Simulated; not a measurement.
# BBr2: one candidate structure, part 2 of 2

Where does BBr2 go from the start given, TiSi2 type (Fddd, No. 70)?

DFT PBE, scalar-relativistic, plane waves, PAW. Earlier steps stand in the parts before.

### 4 Full relaxation

The input, input.yaml:

```yaml
crystal:
  lattice:
    - [-2.3922689973, 2.3922689973, 5.2564948421]
    - [2.3922689973, -2.3922689973, 5.2564948421]
    - [2.3922689973, 2.3922689973, -5.2564948421]
  atoms:
    - { symbol: B, position: [0.5, 0.5, 0.0] }
    - { symbol: B, position: [0.25, 0.75, 0.5] }
    - { symbol: Br, position: [0.7391728554, 0.7391728554, 0.0] }
    - { symbol: Br, position: [0.2608271446, 0.2608271446, 0.0] }
    - { symbol: Br, position: [0.0108271446, 0.5108271446, 0.5] }
    - { symbol: Br, position: [0.4891728554, 0.9891728554, 0.5] }
basis:
  ecutwfc: 420
kpoints:
  mp_grid: { grid: [12, 12, 12] }
hamiltonian:
  xc: pbe
scf:
  occupations: { method: gaussian, width: 0.1 }
output:
  forces: true
  stress: true
  eigenvalues: true
relax:
  adjacent_minimum: "off"
  f_tol: 0.01
  max_steps: 80
  cell: { stress_tol: 0.05 }
```

Launch:

```console
$ dft run input.yaml --threads 1 --pin off --max-ram 2560MiB --backend cpu --events-out ev --progress --plain --runs-dir out
```

Log:

```text
Warning: RAYON_NUM_THREADS=1 ignored (pool sized by the plan → 1); use --threads N
Engine: dft, x86_64-unknown-linux-gnu
Pseudopotentials: kind: paw
Pseudopotential: B, paw, valence charge 3, recommended cutoff 420 eV (normal), B.paw
Pseudopotential: Br, paw, valence charge 7, recommended cutoff 420 eV (normal), Br.paw
Functional definition: PBE
  parameter kappa = 0.804
  parameter beta = 0.06672455060314922
  exchange = pbe_x(kappa = kappa, mu = beta*pi^2/3)
  correlation = pbe_c(beta = beta)
Crystal: 6 atoms, lattice volume = 120.331 Å³
Basis set: ecut = 420 eV, 2361 PW (Γ), exchange–correlation on 90×90×90 points (8 copies of the dense FFT grid, shifted against one another)
Bands: 23, of which v1, the nominal top of the filled ones, is band 17 counted from 1 (16 counted from 0)
Symmetry: 16 space group operations
Space group: I41/amd (ITA 141), of the structure as read, at distance tolerance 4.9e-5 Å
k-points: 163 of 1728
Non-local potential: B, projectors of the file, l = 0: 2, l = 1: 2, l = 2: 1
Non-local potential: Br, projectors of the file, l = 0: 2, l = 1: 2, l = 2: 2
PAW form: soft (Blöchl's): semilocal exchange-correlation on the pseudo side does not see the compensation charge
PAW one-centre angular grid: B, 110 points (default); XC on 64 Gauss nodes
PAW one-centre angular grid: Br, 110 points (default); XC on 64 Gauss nodes
Initial density: superposition of atomic densities (neutral atoms: chi_scale 0, normalization atom), corrected by the library's trained network
Initial wavefunctions: pseudopotential atomic-orbital guess
Functional: x = pbe(κ = 0.804, μ = 0.2195149727645171), c = pbe(β = 0.06672455060314922)
SCF iter   1: F=—  HF=-11440.408345 eV  |F-HF|=—  |Δ(HF+E_count)|=         —  Δρ=3.58e-3  dr2=2.37e-2  ethr=1.77e-3  ⟨swp⟩=6.8  Hψ=20418  notcnv=0  defer=21
preconditioner: auto → Kerker (q_TF=auto, 2.210 Å⁻¹)  [metal: Δε(μ)=0.017 eV  Ē_g=9.782 eV  σ=0.100 eV  W_gap=0.10  n_scr=22 (ndim 8)  ℏωp=19.7 eV  f_vac=0.000  D(μ)=1.62/eV (n_scr^D=10)]
SCF iter   2: F=—  HF=-11440.404864 eV  |F-HF|=—  |Δ(HF+E_count)|=   3.48e-3  Δρ=1.64e-3  dr2=3.48e-3  ethr=6.97e-5  ⟨swp⟩=2.4  Hψ=7487  notcnv=0  defer=22
SCF iter   3: F=—  HF=-11440.404636 eV  |F-HF|=—  |Δ(HF+E_count)|=   2.28e-4  Δρ=5.64e-4  dr2=4.52e-4  ethr=1.02e-5  ⟨swp⟩=2.2  Hψ=5707  notcnv=0  defer=22
SCF iter   4: F=—  HF=-11440.404717 eV  |F-HF|=—  |Δ(HF+E_count)|=   8.03e-5  Δρ=1.10e-4  dr2=1.55e-5  ethr=1.33e-6  ⟨swp⟩=2.6  Hψ=6427  notcnv=0  defer=22
SCF iter   5: F=—  HF=-11440.404787 eV  |F-HF|=—  |Δ(HF+E_count)|=   7.06e-5  Δρ=2.38e-5  dr2=9.95e-7  ethr=4.57e-8  ⟨swp⟩=2.3  Hψ=6240  notcnv=0  defer=22
SCF iter   6: F=-11440.404789 eV  HF=-11440.404789 eV  |F-HF|=3.69e-8  |Δ(HF+E_count)|=   1.58e-6  Δρ=5.94e-6  dr2=9.97e-8  ethr=2.94e-10  ⟨swp⟩=10.8  Hψ=21697  notcnv=0
SCF 1 converged in 6 iterations: F = -11440.404789 eV  dr2 = 9.97e-8
relax step   1: F+E_penalty+E_count = -11440.40478901 eV  Δ(F+E_penalty+E_count) = +0.000e0 eV  max|allowed force component| = 9.443e-2 eV/Å  Δτ_max = 0.0000 Å  P = +0.155 GPa  Ω = 120.331 Å³  (6 SCF iters, dr2 threshold 1.00e-7 eV, accepted)
Crystal: 6 atoms, lattice volume = 121.677 Å³
Basis set: ecut = 420 eV, 2381 PW (Γ), exchange–correlation on 90×90×90 points (8 copies of the dense FFT grid, shifted against one another)
Initial density: handed on by an earlier stage of this run
Initial wavefunctions: those handed on with the density
iter 1 solved again at ethr=7.06e-6 eV; its pass at ethr=3.10e-3 eV (dr2=2.40e-3 eV) is discarded
SCF iter   1: F=—  HF=-11440.408514 eV  |F-HF|=—  |Δ(HF+E_count)|=         —  Δρ=2.07e-3  dr2=2.40e-3  ethr=7.06e-6  ⟨swp⟩=2.4  Hψ=26552  notcnv=0
preconditioner: auto → Kerker (q_TF=auto, 2.206 Å⁻¹)  [metal: Δε(μ)=0.012 eV  Ē_g=9.740 eV  σ=0.100 eV  W_gap=0.07  n_scr=22 (ndim 8)  ℏωp=19.6 eV  f_vac=0.000  D(μ)=1.77/eV (n_scr^D=10)]
SCF iter   2: F=—  HF=-11440.408311 eV  |F-HF|=—  |Δ(HF+E_count)|=   2.03e-4  Δρ=1.18e-3  dr2=8.18e-4  ethr=7.06e-6  ⟨swp⟩=1.0  Hψ=3749  notcnv=0
SCF iter   3: F=—  HF=-11440.408251 eV  |F-HF|=—  |Δ(HF+E_count)|=   5.96e-5  Δρ=8.60e-5  dr2=6.67e-6  ethr=2.41e-6  ⟨swp⟩=1.5  Hψ=5020  notcnv=0
SCF iter   4: F=—  HF=-11440.408311 eV  |F-HF|=—  |Δ(HF+E_count)|=   5.92e-5  Δρ=1.72e-5  dr2=6.12e-7  ethr=1.76e-9  ⟨swp⟩=8.0  Hψ=21501  notcnv=0
SCF iter   5: F=-11440.408311 eV  HF=-11440.408311 eV  |F-HF|=4.43e-8  |Δ(HF+E_count)|=   3.72e-7  Δρ=6.70e-6  dr2=8.05e-8  ethr=1.76e-9  ⟨swp⟩=5.1  Hψ=14094  notcnv=0
SCF 2 converged in 5 iterations: F = -11440.408311 eV  dr2 = 8.05e-8
relax step   2: F+E_penalty+E_count = -11440.40831092 eV  Δ(F+E_penalty+E_count) = -3.522e-3 eV  max|allowed force component| = 5.289e-2 eV/Å  Δτ_max = 0.0409 Å  P = +0.099 GPa  Ω = 121.677 Å³  energy of the carried Pulay correction = -2.982e-4 eV  (5 SCF iters, dr2 threshold 6.00e-7 eV, accepted)
Crystal: 6 atoms, lattice volume = 121.372 Å³
iter 1 solved again at ethr=1.07e-6 eV; its pass at ethr=3.10e-3 eV (dr2=3.62e-4 eV) is discarded
SCF iter   1: F=—  HF=-11440.412229 eV  |F-HF|=—  |Δ(HF+E_count)|=         —  Δρ=7.33e-4  dr2=3.25e-4  ethr=1.07e-6  ⟨swp⟩=3.0  Hψ=26133  notcnv=0
preconditioner: auto → Kerker (q_TF=auto, 2.207 Å⁻¹)  [metal: Δε(μ)=0.015 eV  Ē_g=9.726 eV  σ=0.100 eV  W_gap=0.09  n_scr=22 (ndim 8)  ℏωp=19.7 eV  f_vac=0.000  D(μ)=1.82/eV (n_scr^D=10)]
SCF iter   2: F=—  HF=-11440.412193 eV  |F-HF|=—  |Δ(HF+E_count)|=   3.61e-5  Δρ=4.23e-4  dr2=1.18e-4  ethr=9.56e-7  ⟨swp⟩=1.0  Hψ=3749  notcnv=0
SCF iter   3: F=—  HF=-11440.412235 eV  |F-HF|=—  |Δ(HF+E_count)|=   4.19e-5  Δρ=4.03e-5  dr2=1.84e-6  ethr=3.47e-7  ⟨swp⟩=2.1  Hψ=6511  notcnv=0
SCF iter   4: F=—  HF=-11440.412236 eV  |F-HF|=—  |Δ(HF+E_count)|=   8.91e-7  Δρ=1.04e-5  dr2=2.49e-7  ethr=5.24e-10  ⟨swp⟩=7.5  Hψ=20036  notcnv=0
SCF iter   5: F=-11440.412236 eV  HF=-11440.412236 eV  |F-HF|=1.78e-8  |Δ(HF+E_count)|=   6.98e-8  Δρ=3.91e-6  dr2=2.95e-8  ethr=5.24e-10  ⟨swp⟩=4.4  Hψ=12881  notcnv=0
SCF 3 converged in 5 iterations: F = -11440.412236 eV  dr2 = 2.95e-8
relax step   3: F+E_penalty+E_count = -11440.41223568 eV  Δ(F+E_penalty+E_count) = -3.925e-3 eV  max|allowed force component| = 7.430e-3 eV/Å  Δτ_max = 0.0184 Å  P = -0.082 GPa  Ω = 121.372 Å³  energy of the carried Pulay correction = -2.308e-4 eV  (5 SCF iters, dr2 threshold 1.78e-7 eV, accepted)
Crystal: 6 atoms, lattice volume = 120.727 Å³
Basis set: ecut = 420 eV, 2317 PW (Γ), exchange–correlation on 90×90×90 points (8 copies of the dense FFT grid, shifted against one another)
iter 1 solved again at ethr=1.85e-6 eV; its pass at ethr=3.10e-3 eV (dr2=6.28e-4 eV) is discarded
SCF iter   1: F=—  HF=-11440.414376 eV  |F-HF|=—  |Δ(HF+E_count)|=         —  Δρ=6.66e-4  dr2=5.86e-4  ethr=1.85e-6  ⟨swp⟩=2.0  Hψ=26040  notcnv=0
preconditioner: auto → Kerker (q_TF=auto, 2.209 Å⁻¹)  [metal: Δε(μ)=0.017 eV  Ē_g=9.735 eV  σ=0.100 eV  W_gap=0.09  n_scr=22 (ndim 8)  ℏωp=19.7 eV  f_vac=0.000  D(μ)=1.95/eV (n_scr^D=10)]
SCF iter   2: F=—  HF=-11440.414284 eV  |F-HF|=—  |Δ(HF+E_count)|=   9.21e-5  Δρ=3.72e-4  dr2=1.78e-4  ethr=1.72e-6  ⟨swp⟩=1.0  Hψ=3749  notcnv=0
SCF iter   3: F=—  HF=-11440.414307 eV  |F-HF|=—  |Δ(HF+E_count)|=   2.32e-5  Δρ=6.39e-5  dr2=9.38e-6  ethr=5.23e-7  ⟨swp⟩=2.5  Hψ=5949  notcnv=0
SCF iter   4: F=—  HF=-11440.414307 eV  |F-HF|=—  |Δ(HF+E_count)|=   3.67e-7  Δρ=2.06e-5  dr2=1.38e-6  ethr=2.76e-8  ⟨swp⟩=2.0  Hψ=6443  notcnv=0
SCF iter   5: F=-11440.414307 eV  HF=-11440.414307 eV  |F-HF|=4.86e-8  |Δ(HF+E_count)|=   3.75e-7  Δρ=8.20e-6  dr2=1.13e-7  ethr=1.26e-9  ⟨swp⟩=7.0  Hψ=19365  notcnv=0
SCF 4 converged in 5 iterations: F = -11440.414307 eV  dr2 = 1.13e-7
relax step   4: F+E_penalty+E_count = -11440.41430732 eV  Δ(F+E_penalty+E_count) = -2.072e-3 eV  max|allowed force component| = 2.177e-2 eV/Å  Δτ_max = 0.0102 Å  P = -0.024 GPa  Ω = 120.727 Å³  energy of the carried Pulay correction = -8.805e-5 eV  (5 SCF iters, dr2 threshold 4.27e-7 eV, accepted)
Crystal: 6 atoms, lattice volume = 120.617 Å³
Basis set: ecut = 420 eV, 2325 PW (Γ), exchange–correlation on 90×90×90 points (8 copies of the dense FFT grid, shifted against one another)
iter 1 solved again at ethr=2.33e-6 eV; its pass at ethr=3.10e-3 eV (dr2=7.93e-4 eV) is discarded
SCF iter   1: F=—  HF=-11440.415148 eV  |F-HF|=—  |Δ(HF+E_count)|=         —  Δρ=7.19e-4  dr2=4.86e-4  ethr=2.33e-6  ⟨swp⟩=3.0  Hψ=25330  notcnv=0
preconditioner: auto → Kerker (q_TF=auto, 2.209 Å⁻¹)  [metal: Δε(μ)=0.012 eV  Ē_g=9.744 eV  σ=0.100 eV  W_gap=0.07  n_scr=22 (ndim 8)  ℏωp=19.7 eV  f_vac=0.000  D(μ)=2.10/eV (n_scr^D=10)]
SCF iter   2: F=—  HF=-11440.415084 eV  |F-HF|=—  |Δ(HF+E_count)|=   6.41e-5  Δρ=4.05e-4  dr2=1.49e-4  ethr=1.43e-6  ⟨swp⟩=1.0  Hψ=3749  notcnv=0
SCF iter   3: F=—  HF=-11440.415060 eV  |F-HF|=—  |Δ(HF+E_count)|=   2.31e-5  Δρ=4.54e-5  dr2=3.88e-6  ethr=4.37e-7  ⟨swp⟩=1.9  Hψ=5447  notcnv=0
SCF iter   4: F=—  HF=-11440.415113 eV  |F-HF|=—  |Δ(HF+E_count)|=   5.21e-5  Δρ=1.54e-5  dr2=6.77e-7  ethr=1.14e-8  ⟨swp⟩=2.1  Hψ=6298  notcnv=0
SCF iter   5: F=-11440.415113 eV  HF=-11440.415113 eV  |F-HF|=3.64e-8  |Δ(HF+E_count)|=   1.12e-7  Δρ=4.96e-6  dr2=5.28e-8  ethr=4.07e-10  ⟨swp⟩=6.2  Hψ=18631  notcnv=0
SCF 5 converged in 5 iterations: F = -11440.415113 eV  dr2 = 5.28e-8
relax step   5: F+E_penalty+E_count = -11440.41511272 eV  Δ(F+E_penalty+E_count) = -8.054e-4 eV  max|allowed force component| = 1.411e-3 eV/Å  Δτ_max = 0.0010 Å  P = -0.014 GPa  Ω = 120.617 Å³  energy of the carried Pulay correction = -6.358e-5 eV  (5 SCF iters, dr2 threshold 1.38e-7 eV, accepted)
Initial wavefunctions: pseudopotential atomic-orbital guess (no wavefunctions were taken with the density)
iter 1 solved again at ethr=2.24e-6 eV; its pass at ethr=3.10e-3 eV (dr2=7.63e-4 eV) is discarded
SCF iter   1: F=—  HF=-11440.415133 eV  |F-HF|=—  |Δ(HF+E_count)|=         —  Δρ=2.03e-5  dr2=8.65e-8  ethr=2.24e-6  ⟨swp⟩=3.1  Hψ=30579  notcnv=0
eigensolver tolerance schedule: the retry pair's looser diagonalisation over-reported the residual by 8820.86 of it (diagonalisation noise at an unbounded share of the residual, at the tolerance the schedule requests for it); recorded, not acted on — ethr = c·dr2/N_el stays at c = 1.0e-1
preconditioner: auto → Kerker (q_TF=auto, 2.209 Å⁻¹)  [metal: Δε(μ)=0.011 eV  Ē_g=9.749 eV  σ=0.100 eV  W_gap=0.06  n_scr=22 (ndim 8)  ℏωp=19.7 eV  f_vac=0.000  D(μ)=2.10/eV (n_scr^D=10)]
SCF iter   2: F=—  HF=-11440.415187 eV  |F-HF|=—  |Δ(HF+E_count)|=   5.34e-5  Δρ=1.13e-5  dr2=4.82e-8  ethr=2.54e-10  ⟨swp⟩=3.7  Hψ=9822  notcnv=0
SCF iter   3: F=—  HF=-11440.415187 eV  |F-HF|=—  |Δ(HF+E_count)|=   1.74e-7  Δρ=1.91e-6  dr2=9.32e-9  ethr=1.42e-10  ⟨swp⟩=2.1  Hψ=6172  notcnv=0
SCF iter   4: F=—  HF=-11440.415187 eV  |F-HF|=—  |Δ(HF+E_count)|=   3.75e-9  Δρ=1.06e-6  dr2=1.67e-9  ethr=2.74e-11  ⟨swp⟩=2.5  Hψ=5733  notcnv=0
SCF iter   5: F=—  HF=-11440.415187 eV  |F-HF|=—  |Δ(HF+E_count)|=   2.22e-9  Δρ=2.90e-7  dr2=1.75e-10  ethr=4.91e-12  ⟨swp⟩=2.4  Hψ=6227  notcnv=0
SCF iter   6: F=-11440.415187 eV  HF=-11440.415187 eV  |F-HF|=5.46e-12  |Δ(HF+E_count)|=  8.00e-11  Δρ=1.25e-7  dr2=1.95e-11  ethr=1.00e-12  ⟨swp⟩=5.8  Hψ=16647  notcnv=0
SCF 6 converged in 6 iterations: F = -11440.415187 eV  dr2 = 1.95e-11
relax step   6: F+E_penalty+E_count = -11440.41518675 eV  Δ(F+E_penalty+E_count) = -7.403e-5 eV  max|allowed force component| = 1.386e-3 eV/Å  Δτ_max = 0.0000 Å  P = -0.013 GPa  Ω = 120.617 Å³  stress off target by 1.97e-2 GPa  SCF on the basis re-selected at this cell (its energy is not comparable with the rows above)  (6 SCF iters)
basis re-selected at this cell: Δ(F+E_penalty+E_count) = -7.403e-5 eV, ΔP = +0.001 GPa vs the last step (what re-selecting the basis moved, of the pressure what is left beyond the Pulay correction that the steps carried, after the strain that the cell walked since its last selection, with what the two solves' SCF thresholds leave and, on support functions, any second-order correction that the steps lacked; it is no measure of the basis error at this ecutwfc). This SCF's stress stands 1.97e-2 GPa from its target on what of the cell is left free (relax.cell.stress_tol is 5.00e-2 GPa) and its largest allowed force component is 1.39e-3 eV/Å (relax.f_tol is 1.00e-2 eV/Å): within both
SCF converged after 6 iterations
Free energy (F): -11440.415187 eV
Harris-Foulkes:  -11440.415187 eV  (|F-HF|=5.46e-12)
Internal energy: -11440.404670 eV  (E = F + TS)
E sigma→0 (E₀):  -11440.409929 eV
Entropy (-TS):   -0.010516 eV (-1.753 meV/atom)
Fermi energy:    5.952098 eV
--- Per-component energies (eV) ---
  E_band       = -23.019153
  E_kinetic    = 605.827712
  E_local      = -752.638540  (includes V_loc(G=0)·N_el)
  E_nonlocal   = 309.754144
  E_hartree    = 172.721071
  E_xc         = -1113.057425
  E_vxc        = -479.294561  (∫ρ·V_xc dr)
  E_paw        = -9144.084873  (= ΣΔE_a)
  E_vpaw       = -52.109963  (= ΣTr[D̂ρ^β])
  E_aug_tail   = -0.000002  (compensation charges beyond the density's cutoff)
  E_ewald      = -1518.926758
  E_smearing   = -0.010516  (= −TS)
  E_closure    = 0.000000  (closes the sum)
  Σ components = -11440.415187   (vs F -11440.415187, Δ=0.00e0)
--- Forces (eV/Å), atoms counted from 1 ---
  atom   1  B     -0.00000000     0.00000000     0.00000000
  atom   2  B     -0.00000000    -0.00000000     0.00000000
  atom   3  Br     0.00000000     0.00000000     0.00138610
  atom   4  Br    -0.00000000     0.00000000    -0.00138610
  atom   5  Br     0.00000000    -0.00000000    -0.00138610
  atom   6  Br     0.00000000     0.00000000     0.00138610
  max |Σ_I F_I| component: 6.94e-18 eV/Å
--- Stress (GPa, compression-positive) ---
       -0.010277       0.000000       0.000000
        0.000000      -0.010277       0.000000
       -0.000000       0.000000      -0.019658
  P = ⅓ Tr σ = -0.0134 GPa (-0.134 kbar)
--- Band table (eV; the first three rows and the last of 163) ---
  k-point 0: bands = ["-10.9076", "-9.2088", "-9.0721", "-8.9428", "-0.4745", "-0.4450", "-0.1750", "-0.1750", "0.3676", "0.3676", "0.8943", "3.4911", "3.4911", "4.0785", "4.4798", "4.4798", "5.1982", "5.4093", "8.5220", "10.4669", "11.6379", "11.8931", "11.8931"]
  k-point 1: bands = ["-10.8585", "-9.1980", "-9.1081", "-8.9856", "-1.1552", "-0.4081", "-0.1904", "-0.0115", "0.5628", "0.5740", "1.4861", "3.2366", "3.5536", "3.9823", "4.0059", "4.5056", "5.4678", "5.5100", "8.5230", "10.3685", "11.5447", "11.6329", "11.8635"]
  k-point 2: bands = ["-10.7150", "-9.2027", "-9.1753", "-9.0985", "-1.8638", "-0.8909", "-0.2668", "0.4563", "1.0967", "1.4853", "2.2395", "2.6752", "3.2740", "3.6845", "3.7537", "4.5719", "5.5568", "5.8773", "8.5363", "10.1091", "10.6834", "11.0180", "11.5603"]
  k-point 162: bands = ["-10.2353", "-10.2353", "-8.9339", "-8.9339", "-0.7654", "-0.7654", "0.3910", "0.3910", "1.3123", "1.3123", "1.7959", "1.7959", "3.7508", "3.7508", "4.0041", "4.0041", "4.4179", "4.4179", "10.1307", "10.1307", "11.2164", "11.2164", "11.8313"]
--- Relaxed structure (5 steps of the walk, 5 accepted, 1 SCFs on fresh bases) ---
  F+E_penalty+E_count = -11440.41518675 eV   max|allowed force component| = 1.386e-3 eV/Å   (the final SCF, on the basis selected at the relaxed cell)
  cell:  # Å, volume = 120.6165 Å³
    - [-2.4158751878925715, 2.4158751878925715, 5.16651682644396]
    - [2.4158751878925715, -2.4158751878925715, 5.16651682644396]
    - [2.4158751878925715, 2.4158751878925715, -5.16651682644396]
  atoms:
    - { symbol: B, position: [0.5, 0.5, -2.332651581160678e-34] }
    - { symbol: B, position: [0.25000000000000006, 0.75, 0.5] }
    - { symbol: Br, position: [0.7379054109718011, 0.7379054109718011, 5.928585783201887e-34] }
    - { symbol: Br, position: [0.26209458902819904, 0.26209458902819904, -3.2917057594284745e-34] }
    - { symbol: Br, position: [0.012094589028199007, 0.512094589028199, 0.5] }
    - { symbol: Br, position: [0.4879054109718012, 0.9879054109718012, 0.5] }
```

It took 77 s on 1 thread of Intel Xeon 6975P-C (Granite Rapids), shared host; peak memory 0.69 GiB.

Step by step:

```
step  energy from step 1 (eV/cell)  largest force component (eV/Å)  pressure (GPa)  volume (Å³)
   1                        0.0000                          0.0944            0.15       120.33
   2                       -0.0035                          0.0529            0.10       121.68
   3                       -0.0074                          0.0074           -0.08       121.37
   4                       -0.0095                          0.0218           -0.02       120.73
   5                       -0.0103                          0.0014           -0.01       120.62
   6                       -0.0104                          0.0014           -0.01       120.62
```

Step 1 is the start. Step 6 repeats the geometry before it on a plane-wave basis chosen anew for that cell, so its energy need not be comparable with the rows above.

Lengths and angles in the start's conventional setting:

|  | before | after | change |
| --- | --- | --- | --- |
| a (Å) | 4.785 | 4.832 | +1.0 % |
| b (Å) | 4.785 | 4.832 | +1.0 % |
| c (Å) | 10.513 | 10.333 | -1.7 % |
| volume (Å³/atom) | 20.06 | 20.10 | +0.2 % |
| shortest distance (Å) | 2.395 | 2.419 | +1.0 % |
| space group (0.01 Å) | I4_1/amd | I4_1/amd | same |

The run keeps the 16 symmetry operations of the start, so it could not have lowered the symmetry.

### 5 Changing settings: mp_grid.grid [10, 10, 10], xc revpbe, occupations.method methfessel_paxton, occupations.width 0.01, ecutwfc left out

The input, input.yaml:

```yaml
crystal:
  lattice:
    - [-2.4158751879, 2.4158751879, 5.1665168264]
    - [2.4158751879, -2.4158751879, 5.1665168264]
    - [2.4158751879, 2.4158751879, -5.1665168264]
  atoms:
    - { symbol: B, position: [0.5, 0.5, 0.0] }
    - { symbol: B, position: [0.25, 0.75, 0.5] }
    - { symbol: Br, position: [0.737905411, 0.737905411, 0.0] }
    - { symbol: Br, position: [0.262094589, 0.262094589, 0.0] }
    - { symbol: Br, position: [0.012094589, 0.512094589, 0.5] }
    - { symbol: Br, position: [0.487905411, 0.987905411, 0.5] }
kpoints:
  mp_grid: { grid: [10, 10, 10] }
hamiltonian:
  xc: revpbe
scf:
  occupations: { method: methfessel_paxton, width: 0.01 }
output:
  forces: true
  eigenvalues: true
  stress: true
```

Launch:

```console
$ dft run input.yaml --threads 1 --pin off --max-ram 2560MiB --backend cpu --events-out ev --progress --plain --runs-dir out
```

Log, shortened:

```text
Warning: RAYON_NUM_THREADS=1 ignored (pool sized by the plan → 1); use --threads N
[...]
[... 3 set-up lines as earlier in the session ...]
Functional definition: revPBE
[...]
Crystal: 6 atoms, lattice volume = 120.617 Å³
Basis set: ecut = 420 eV, 2325 PW (Γ), exchange–correlation on 90×90×90 points (8 copies of the dense FFT grid, shifted against one another)
Bands: 23, of which v1, the nominal top of the filled ones, is band 17 counted from 1 (16 counted from 0)
[... 2 set-up lines as earlier in the session ...]
k-points: 102 of 1000
[...]
SCF iter   1: F=—  HF=-11459.697137 eV  |F-HF|=—  |Δ(HF+E_count)|=         —  Δρ=4.56e-3  dr2=3.75e-2  ethr=1.77e-3  ⟨swp⟩=7.5  Hψ=13111  notcnv=0
[...]
E sigma→0 (E₀):  -11459.691521 eV
Entropy (-TS):   -0.000070 eV (-0.012 meV/atom)
Fermi energy:    6.003279 eV
Step filling:    the computed levels leave a gap of 0.0050 eV = 0.5 smearing widths at the electron count; against every level under it full and every level over it empty, smearing changes F+E_penalty+E_count by -0.029 meV and its σ→0 estimate by -0.012 meV
[...]
--- Forces (eV/Å), atoms counted from 1 ---
  atom   1  B      0.00000000     0.00000000     0.00000000
  atom   2  B      0.00000000     0.00000000     0.00000000
  atom   3  Br     0.00000000    -0.00000000    -0.01662813
  atom   4  Br     0.00000000     0.00000000     0.01662813
  atom   5  Br     0.00000000    -0.00000000     0.01662813
  atom   6  Br    -0.00000000     0.00000000    -0.01662813
[...]
--- Stress (GPa, compression-positive) ---
        1.609516      -0.000000       0.000000
       -0.000000       1.609516       0.000000
       -0.000000       0.000000       1.496437
  P = ⅓ Tr σ = 1.5718 GPa (15.718 kbar)
--- Band table (eV; the first three rows and the last of 102) ---
[... band rows left out ...]
[...]
```

Wall time 7.7 s (1 thread of Intel Xeon 6975P-C (Granite Rapids), shared host); peak memory 0.54 GiB.

| run | ending | energy change | pressure (GPa) | gap (eV) | force (eV/Å) | cycles | time |
| --- | --- | --- | --- | --- | --- | --- | --- |
| step 4 | converged | - | 0.0 | 0.00 | 0.00 | - | 77 s |
| variant | converged | not comparable | 1.6 | 0.00 | 0.02 | 7 | 7.7 s |

After a change of functional the difference of the totals has no physical meaning; the pressure goes from 0.0 to 1.6 GPa. The k-point mesh and smearing changed too.

### 6 Results

This closing draws on all 2 parts. Changes of volume or cell count from the first structure of part 1.

Formation energies count from the elements, computed with the same settings in runs not shown here.

```
                          quantity                                                                       value
               cell (conventional)  a = 4.832 Å, b = 4.832 Å, c = 10.333 Å, α = 90.00°, β = 90.00°, γ = 90.00°
                       space group                                                          I4_1/amd (No. 141)
                            volume                                                               20.10 Å³/atom
                   gap on the mesh                                                                none (metal)
formation energy from the elements                                                              +0.691 eV/atom
```

In words: The structure ended in another space group than at the start: Fddd to I4_1/amd. The formation energy of +0.69 eV/atom is positive, so the elements lie lower than this structure; another structure of the compound can lie lower. Spin polarisation is off in the runs that give these values; a magnetic solution could lie lower.
